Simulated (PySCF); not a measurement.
# CH5ClOSi (SMILES CO[SiH2]Cl) at 4 levels

We compute a comparison of 4 runs (PBE/STO-3G, B3LYP/6-31G*, PBE0/def2-SVP, MP2/3-21G) of CH5ClOSi. 

The calculation is run with PySCF 2.14.0.

### 1 The structure to begin with

CH5ClOSi: 9 atoms, total charge 0, spin state singlet. As SMILES, `CO[SiH2]Cl`. Geometry: relaxed at PBE0-D4/def2-TZVP. This is one conformer, not always the lowest.

Bond lengths: C1–O2 1.412 Å, O2–Si3 1.626 Å, Si3–Cl4 2.057 Å, C1–H5 1.090 Å, C1–H6 1.094 Å, C1–H7 1.096 Å, Si3–H8 1.474 Å, Si3–H9 1.483 Å. Some angles: C1–O2–Si3 124.4°, O2–Si3–Cl4 111.0°, O2–C1–H5 108.0°, O2–C1–H6 110.9°, O2–C1–H7 111.5°, O2–Si3–H8 106.8°, O2–Si3–H9 111.2°, Cl4–Si3–H8 108.7°, Cl4–Si3–H9 106.0°, H5–C1–H6 108.9°.

### 2 Energy and gradient at PBE/STO-3G (run 1)

mol.xyz

```xyz
9

C     -0.841000     0.987400     0.447000
O      0.418200     0.685500    -0.117200
Si     0.891200    -0.804900    -0.562600
Cl     0.958100    -2.072600     1.056300
H     -0.939900     2.072400     0.489700
H     -0.920800     0.584000     1.460600
H     -1.659100     0.583600    -0.159700
H      2.251500    -0.671700    -1.115300
H     -0.069600    -1.410100    -1.515800
```

calc.py

```python
import pyscf.grad
from pyscf import gto, dft

mol = gto.Mole()
mol.atom = 'mol.xyz'
mol.max_memory = 1860
mol.verbose = 4
mol.basis = 'sto-3g'
mol.charge = 0
mol.build()

ks = dft.RKS(mol)
ks.xc = 'pbe'
ks.grids.level = 5
ks.conv_tol = 1e-10
ks.kernel()
if not ks.converged:
    ks = ks.newton().run(ks.mo_coeff, ks.mo_occ)

e_tot = ks.e_tot
print('Final energy', e_tot)
grad = ks.Gradients().kernel()
dip = ks.dip_moment()
pop, q = ks.mulliken_pop()
```

The run is started by

```console
$ OMP_NUM_THREADS=1 python calc.py
```

Output:

```text
PySCF version 2.14.0

[... 80 lines left out ...]
converged SCF energy = -855.687761002764
Final energy -855.6877610027641
[... 12 lines left out ...]
Dipole moment(X, Y, Z, Debye): -0.95914,  1.51391, -1.74214
[... 4 lines left out ...]
pop of  0 C 2py           1.07036
pop of  0 C 2pz           1.03185
pop of  1 O 1s            1.99712
pop of  1 O 2s            1.81752
pop of  1 O 2px           1.35326
pop of  1 O 2py           1.46274
pop of  1 O 2pz           1.69823
pop of  2 Si 1s           1.99953
pop of  2 Si 2s           1.98290
pop of  2 Si 3s           1.22581
pop of  2 Si 2px          1.95856
pop of  2 Si 2py          1.95431
pop of  2 Si 2pz          1.95639
pop of  2 Si 3px          0.85234
pop of  2 Si 3py          0.58121
pop of  2 Si 3pz          0.73246
pop of  3 Cl 1s           1.99997
pop of  3 Cl 2s           1.99886
pop of  3 Cl 3s           1.98985
pop of  3 Cl 2px          1.99929
pop of  3 Cl 2py          1.99523
pop of  3 Cl 2pz          1.99294
pop of  3 Cl 3px          1.96642
pop of  3 Cl 3py          1.76467
pop of  3 Cl 3pz          1.65068
pop of  4 H 1s            0.90131
pop of  5 H 1s            0.90741
pop of  6 H 1s            0.91808
pop of  7 H 1s            1.08715
pop of  8 H 1s            1.10276
 ** Mulliken atomic charges  **
charge of    0C =     -0.15300
charge of    1O =     -0.32887
charge of    2Si =      0.75650
charge of    3Cl =     -0.35791
charge of    4H =      0.09869
charge of    5H =      0.09259
charge of    6H =      0.08192
charge of    7H =     -0.08715
charge of    8H =     -0.10276
```

Wall time 11 s (1 thread of Intel Xeon at 2.70GHz, shared host); peak memory 0.39 GiB.

### 3 Energy and forces at B3LYP/6-31G(d) (Cartesian functions) (run 2)

input.xyz

```xyz
9
CH5ClOSi
C     -0.841000     0.987400     0.447000
O      0.418200     0.685500    -0.117200
Si     0.891200    -0.804900    -0.562600
Cl     0.958100    -2.072600     1.056300
H     -0.939900     2.072400     0.489700
H     -0.920800     0.584000     1.460600
H     -1.659100     0.583600    -0.159700
H      2.251500    -0.671700    -1.115300
H     -0.069600    -1.410100    -1.515800
```

input.py

```python
import pyscf.grad
from pyscf import gto, dft

mol = gto.M(
    atom='input.xyz',
    max_memory=1860,
    basis='6-31g*',
    verbose=4,
    spin=0,
    cart=True,
    charge=0,
)

mf = dft.RKS(mol)
mf.xc = 'b3lyp'
mf.conv_tol = 1e-10
mf.grids.level = 5
mf.kernel()
if not mf.converged:
    mf = mf.newton().run(mf.mo_coeff, mf.mo_occ)

e_final = mf.e_tot
print('E(%s) = %.9f' % ('B3LYP', e_final))
grad = mf.Gradients().kernel()
mf.analyze()
```

The run is started by

```console
$ OMP_NUM_THREADS=1 python input.py
```

Output:

```text
PySCF version 2.14.0

[... 96 lines left out ...]
Two-electron Energy =                  549.334920849748755
[... 9 lines left out ...]
MO #6   energy= -7.2142879848682   occ= 2
[... 7 lines left out ...]
MO #14  energy= -0.826773855201289 occ= 2
[... 7 lines left out ...]
MO #22  energy= -0.339444317144498 occ= 2
[... 7 lines left out ...]
MO #30  energy= 0.125370768316906  occ= 0
[... 7 lines left out ...]
MO #38  energy= 0.398041644816511  occ= 0
[... 7 lines left out ...]
MO #46  energy= 0.666904176402437  occ= 0
[... 7 lines left out ...]
MO #54  energy= 0.927429078610769  occ= 0
[... 7 lines left out ...]
MO #62  energy= 1.20303250374378   occ= 0
[... 7 lines left out ...]
MO #70  energy= 2.14317312499402   occ= 0
[... 7 lines left out ...]
MO #78  energy= 4.27134307859584   occ= 0
[... 51 lines left out ...]
pop of  3 Cl 1s           1.99999
pop of  3 Cl 2s           1.99969
pop of  3 Cl 3s           1.86253
pop of  3 Cl 4s           0.00295
pop of  3 Cl 2px          1.99996
pop of  3 Cl 2py          1.99994
pop of  3 Cl 2pz          1.99994
pop of  3 Cl 3px          1.93801
pop of  3 Cl 3py          1.78714
pop of  3 Cl 3pz          1.70185
pop of  3 Cl 4px          0.00167
pop of  3 Cl 4py          0.00182
pop of  3 Cl 4pz          0.00294
pop of  3 Cl 3dxx         0.00138
pop of  3 Cl 3dxy         0.00062
pop of  3 Cl 3dxz         0.00100
pop of  3 Cl 3dyy         0.00085
pop of  3 Cl 3dyz         0.00572
pop of  3 Cl 3dzz         0.00170
pop of  4  H 1s           0.87254
pop of  4  H 2s           0.00903
pop of  5  H 1s           0.88438
pop of  5  H 2s           0.00864
pop of  6  H 1s           0.89472
pop of  6  H 2s           0.00795
pop of  7  H 1s           1.09103
pop of  7  H 2s           0.00375
pop of  8  H 1s           1.11458
pop of  8  H 2s           0.00407
 ** Mulliken atomic charges  **
charge of    0C =     -0.08646
charge of    1O =     -0.59510
charge of    2Si =      0.88194
charge of    3Cl =     -0.30970
charge of    4H =      0.11843
charge of    5H =      0.10698
charge of    6H =      0.09733
charge of    7H =     -0.09478
charge of    8H =     -0.11865
Dipole moment(X, Y, Z, Debye): -1.32808,  0.95938, -0.79370
```

Run time: 31 s. Hardware: 1 thread of Intel Xeon at 2.70GHz, shared host; peak memory 0.77 GiB.

Run 3 isn't shown in full; the table further down has it.

### 4 Energy and forces at MP2/3-21G (run 4)

calc.py

```python
# CO[SiH2]Cl
from pyscf import gto, mp

mol = gto.Mole()
mol.atom = '''
C     -1.589260     1.865916     0.844708
O      0.790283     1.295407    -0.221476
Si     1.684124    -1.521041    -1.063160
Cl     1.810547    -3.916646     1.996118
H     -1.776154     3.916268     0.925399
H     -1.740060     1.103600     2.760134
H     -3.135245     1.102844    -0.301789
H      4.254718    -1.269329    -2.107612
H     -0.131525    -2.664703    -2.864447
'''
mol.basis = '3-21g'
mol.spin = 0
mol.unit = 'bohr'
mol.max_memory = 1860
mol.verbose = 3
mol.build()

mf = mol.RHF()
mf.conv_tol = 1e-10
mf.kernel()
if not mf.converged:
    mf = mf.newton().run(mf.mo_coeff, mf.mo_occ)

pt = mp.MP2(mf, frozen=12).run()
e_tot = pt.e_tot
print('E = %.10f Eh' % e_tot)
grad = pt.nuc_grad_method().kernel()
mf.analyze()
```

The run is started by

```console
$ OMP_NUM_THREADS=1 python calc.py
```

Output:

```text
converged SCF energy = -859.763623257808
E(RMP2) = -860.066508235031  E_corr = -0.302884977222941
E(SCS-RMP2) = -860.069533913833  E_corr = -0.305910656024833
E = -860.0665082350 Eh
--------------- RMP2 gradients ---------------
         x                y                z
0 C     0.0292472460    -0.0143823202    -0.0141958361
1 O    -0.0183779719    -0.0290788344     0.0034138908
2 Si    -0.0157015032     0.0048875946     0.0498875699
3 Cl    -0.0027306442     0.0340211270    -0.0401410428
4 H     0.0009231986    -0.0006292452    -0.0005000315
5 H     0.0024770490     0.0003616877    -0.0020583553
6 H     0.0036559355     0.0008477231     0.0000300552
7 H    -0.0019157353     0.0010688693     0.0007294687
8 H     0.0024224255     0.0029033981     0.0028342811
----------------------------------------------
**** MO energy ****
MO #1   energy= -104.096553390974  occ= 2
MO #2   energy= -68.3872412237428  occ= 2
MO #3   energy= -20.4730055351637  occ= 2
MO #4   energy= -11.2412259388803  occ= 2
MO #5   energy= -10.493130558124   occ= 2
MO #6   energy= -7.95635325626271  occ= 2
MO #7   energy= -7.95239440764749  occ= 2
MO #8   energy= -7.95226279759756  occ= 2
MO #9   energy= -6.19318049626914  occ= 2
MO #10  energy= -4.29003123046035  occ= 2
MO #11  energy= -4.28845466386241  occ= 2
MO #12  energy= -4.28794598403549  occ= 2
MO #13  energy= -1.37937867577025  occ= 2
MO #14  energy= -1.1122539813776   occ= 2
MO #15  energy= -0.953563999441113 occ= 2
MO #16  energy= -0.751232732101835 occ= 2
MO #17  energy= -0.654963527748483 occ= 2
MO #18  energy= -0.649022711449757 occ= 2
MO #19  energy= -0.626767920644009 occ= 2
MO #20  energy= -0.543441456944945 occ= 2
MO #21  energy= -0.531365694187672 occ= 2
MO #22  energy= -0.485873444801845 occ= 2
MO #23  energy= -0.467046170443346 occ= 2
MO #24  energy= -0.458154357571737 occ= 2
MO #25  energy= -0.447789292884475 occ= 2
MO #26  energy= 0.153645728380179  occ= 0
MO #27  energy= 0.175468682565772  occ= 0
MO #28  energy= 0.247386185864113  occ= 0
MO #29  energy= 0.250129911275888  occ= 0
MO #30  energy= 0.298047557718649  occ= 0
MO #31  energy= 0.326010537678792  occ= 0
MO #32  energy= 0.346702988123342  occ= 0
MO #33  energy= 0.385376668802548  occ= 0
MO #34  energy= 0.427357118780413  occ= 0
MO #35  energy= 0.459231975059397  occ= 0
MO #36  energy= 0.497610516330448  occ= 0
MO #37  energy= 0.63570050655509   occ= 0
MO #38  energy= 0.783676247649633  occ= 0
MO #39  energy= 0.827266667128289  occ= 0
MO #40  energy= 0.845948213356603  occ= 0
MO #41  energy= 0.948813502296367  occ= 0
MO #42  energy= 0.965191326237642  occ= 0
MO #43  energy= 1.00612602095816   occ= 0
MO #44  energy= 1.0689299912444    occ= 0
MO #45  energy= 1.28480600717991   occ= 0
MO #46  energy= 1.29966445066068   occ= 0
MO #47  energy= 1.31479810581429   occ= 0
MO #48  energy= 1.32793745931702   occ= 0
MO #49  energy= 1.39361030730878   occ= 0
MO #50  energy= 1.91063857222208   occ= 0
MO #51  energy= 1.92438354103228   occ= 0
MO #52  energy= 1.97126118145679   occ= 0
MO #53  energy= 2.24194269379573   occ= 0
MO #54  energy= 3.30692734991805   occ= 0
 ** Mulliken atomic charges  **
charge of    0C =     -0.02397
charge of    1O =     -0.63393
charge of    2Si =      0.95153
charge of    3Cl =     -0.35022
charge of    4H =      0.11002
charge of    5H =      0.09363
charge of    6H =      0.08024
charge of    7H =     -0.10069
charge of    8H =     -0.12661
Dipole moment(X, Y, Z, Debye): -1.69235,  1.20294, -1.59615
```

Wall time 3 s (1 thread of Intel Xeon at 2.70GHz, shared host); peak memory 0.2 GiB.

### 5 The series

```
run                               level  Cartesian functions  integration grid  frozen core orbitals  energy (Eh)  dipole moment (D) of the reference  HOMO energy (eV)  LUMO energy (eV)  wall time
  1                          PBE/STO-3G                   no                 5                     –  -855.687761                                2.50             -3.41              3.87       11 s
  2  B3LYP/6-31G* (Cartesian functions)                  yes                 5                     –  -866.103350                                1.82             -8.28              0.61       31 s
  3                       PBE0/def2-SVP                   no                 5                     –  -865.374002                                1.60             -8.54              1.02       31 s
  4                           MP2/3-21G                   no                 –                    12  -860.066508                                2.62            -12.18              4.18        3 s
```

### 6 Outcome

| quantity | value |
| --- | --- |
| run 4: total energy | -860.06651 Eh |
| run 4: dipole moment (Hartree–Fock density) | 2.62 D |
| run 4: HOMO energy (Hartree–Fock orbitals) | -12.18 eV |
| run 4: LUMO energy (Hartree–Fock orbitals) | 4.18 eV |
| run 4: HOMO–LUMO gap (Hartree–Fock orbitals) | 16.37 eV |
| run 4: correlation energy (12 core orbitals frozen) | -302.9 mEh |
| run 4: largest force on an atom | 2.709 eV/Å |

Among the runs that give it from their own density at one geometry, the dipole moment runs from 1.60 D (PBE0/def2-SVP) to 2.50 D (PBE/STO-3G). The two ends differ in method and basis. Among the like runs compared (one geometry, species and surroundings), the HOMO–LUMO gap runs from 7.28 eV (PBE/STO-3G) to 9.56 eV (PBE0/def2-SVP). Totals of different functionals can't be ranked against each other. In run 1 the basis is minimal, so dipoles, gaps and forces are rough. All runs together took 77 s, the longest 31 s.
